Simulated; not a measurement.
**GaH3 (SMILES [H][Ga]([H])[H]): HF/STO-3G**

What is the energy change on altering one bond length of GaH3 at HF/STO-3G? 

The calculation is run with an electronic-structure code.

81 further runs of the same task are left out: 49 that didn't finish, 32 set aside as unsound or not needed.

## (1) The structure to begin with

GaH3 has 4 atoms, charge 0, and is taken as a singlet. As SMILES, `[H][Ga]([H])[H]`. The shape comes from GFN2-xTB, which is rough for such elements, and wasn't checked as a minimum.

Bond lengths: Ga1–H2 1.567 Å, Ga1–H3 1.567 Å, Ga1–H4 1.566 Å. Angles: H2–Ga1–H3 120.0°, H2–Ga1–H4 120.0°, H3–Ga1–H4 120.0°.

## (2) A single-point energy at HF/STO-3G

File in.yaml:

```yaml
crystal:
  periodic: [false, false, false]
  atoms:
    - {symbol: Ga, position_ang: [-0.000160, 0.000060, 0.001280]}
    - {symbol: H, position_ang: [1.566090, -0.029140, 0.013370]}
    - {symbol: H, position_ang: [-0.757820, 1.371010, -0.018620]}
    - {symbol: H, position_ang: [-0.808110, -1.341930, 0.003970]}
basis:
  gaussian: {orbitals: STO-3G}
hamiltonian: {xc: hf}
accuracy: high
```

Run with:

```console
dft run in.yaml --threads 1 --pin off --max-ram 2610MiB --events-out events.jsonl --progress --plain --runs-dir runs
```

Output:

```text
Warning: RAYON_NUM_THREADS=1 ignored (pool sized by the plan → 1); use --threads N
Functional definition: HF
  name "HF"
  exchange = exact_x
  correlation = 0
262 factors; integrals over basis functions are off by at most 5.8e-9 eV
mean field evaluation 1: about -51771.1565 eV, gradient 8.5e0 eV
mean field evaluation 2: about -51771.1658 eV, gradient 8.5e0 eV
mean field evaluation 4: about -51771.6712 eV, gradient 2.5e-1 eV
mean field evaluation 8: about -51771.6715 eV, gradient 4.5e-2 eV
mean field evaluation 16: about -51771.6714 eV, gradient 5.9e-4 eV
mean field evaluation 32: about -51771.6775 eV, gradient 2.3e-1 eV
mean field evaluation 64: about -51771.6778 eV, gradient 1.1e-2 eV
mean field evaluation 96: about -51771.6779 eV, gradient 3.3e-3 eV
mean field evaluation 128: about -51771.6732 eV, gradient 1.1e-1 eV
mean field evaluation 160: about -51771.6588 eV, gradient 6.5e-1 eV
mean field evaluation 192: about -51771.6779 eV, gradient 5.9e-5 eV
mean field evaluation 224: about -51771.6714 eV, gradient 7.0e-5 eV
mean field -51771.67790574 eV, -1902.5740709323 hartree, gradient 8.9e-8 eV, S^2 0.000000; 2 other end points of the search recorded, 0 dependent functions left out
reference -51771.67790574 eV, -1902.5740709323 hartree; 17, 17 occupied and 4, 4 virtual orbitals, 262 factors
Total energy: -51771.67790574 eV, -1902.5740709323 hartree
```

It took 0.28 s on 1 thread of Arm Neoverse V1, shared host.

## (3) The distorted shape

File input.yaml:

```yaml
crystal:
  periodic: [false, false, false]
  atoms:
    - {symbol: Ga, position_ang: [0.189238, -0.342646, 0.006255]}
    - {symbol: H, position_ang: [1.755488, -0.371846, 0.018345]}
    - {symbol: H, position_ang: [-0.757820, 1.371010, -0.018620]}
    - {symbol: H, position_ang: [-0.618712, -1.684636, 0.008945]}
basis:
  gaussian: {orbitals: STO-3G}
hamiltonian: {xc: hf}
accuracy: high
```

Run with:

```console
dft run input.yaml --threads 1 --pin off --max-ram 2610MiB --events-out events.jsonl --progress --plain --runs-dir runs
```

Output:

```text
Warning: RAYON_NUM_THREADS=1 ignored (pool sized by the plan → 1); use --threads N
Functional definition: HF
  name "HF"
  exchange = exact_x
  correlation = 0
259 factors; integrals over basis functions are off by at most 2.5e-8 eV
mean field evaluation 1: about -51769.3810 eV, gradient 9.3e0 eV
mean field evaluation 2: about -51769.3851 eV, gradient 9.3e0 eV
mean field evaluation 4: about -51770.0298 eV, gradient 5.0e-1 eV
mean field evaluation 8: about -51770.0325 eV, gradient 7.5e-2 eV
mean field evaluation 16: about -51770.0692 eV, gradient 3.3e-1 eV
mean field evaluation 32: about -51769.3576 eV, gradient 1.4e1 eV
mean field evaluation 64: about -51769.9232 eV, gradient 1.7e0 eV
mean field evaluation 96: about -51770.0414 eV, gradient 1.2e-1 eV
mean field evaluation 128: about -51770.0378 eV, gradient 2.1e0 eV
mean field -51770.08369417 eV, -1902.5154847379 hartree, gradient 2.9e-8 eV, S^2 0.000000; 1 other end points of the search recorded, 0 dependent functions left out
reference -51770.08369417 eV, -1902.5154847379 hartree; 17, 17 occupied and 4, 4 virtual orbitals, 259 factors
Total energy: -51770.08369417 eV, -1902.5154847379 hartree
```

It took 0.24 s on 1 thread of Arm Neoverse V1, shared host.

## (4) Outcome

Level: HF/STO-3G.

```
                                                          quantity           value
                                         first shape: total energy  -1902.57407 Eh
                                     distorted shape: total energy  -1902.51548 Eh
energy change with the Ga1–H3 bond stretched from 1.567 to 1.958 Å        1.594 eV
```

**Reading.** With the Ga1–H3 bond stretched from 1.567 to 1.958 Å the energy rises by 1.59 eV (37 kcal/mol). The first shape isn't relaxed at this level, so the change isn't measured from a minimum. The minimal basis adds a large error of its own.
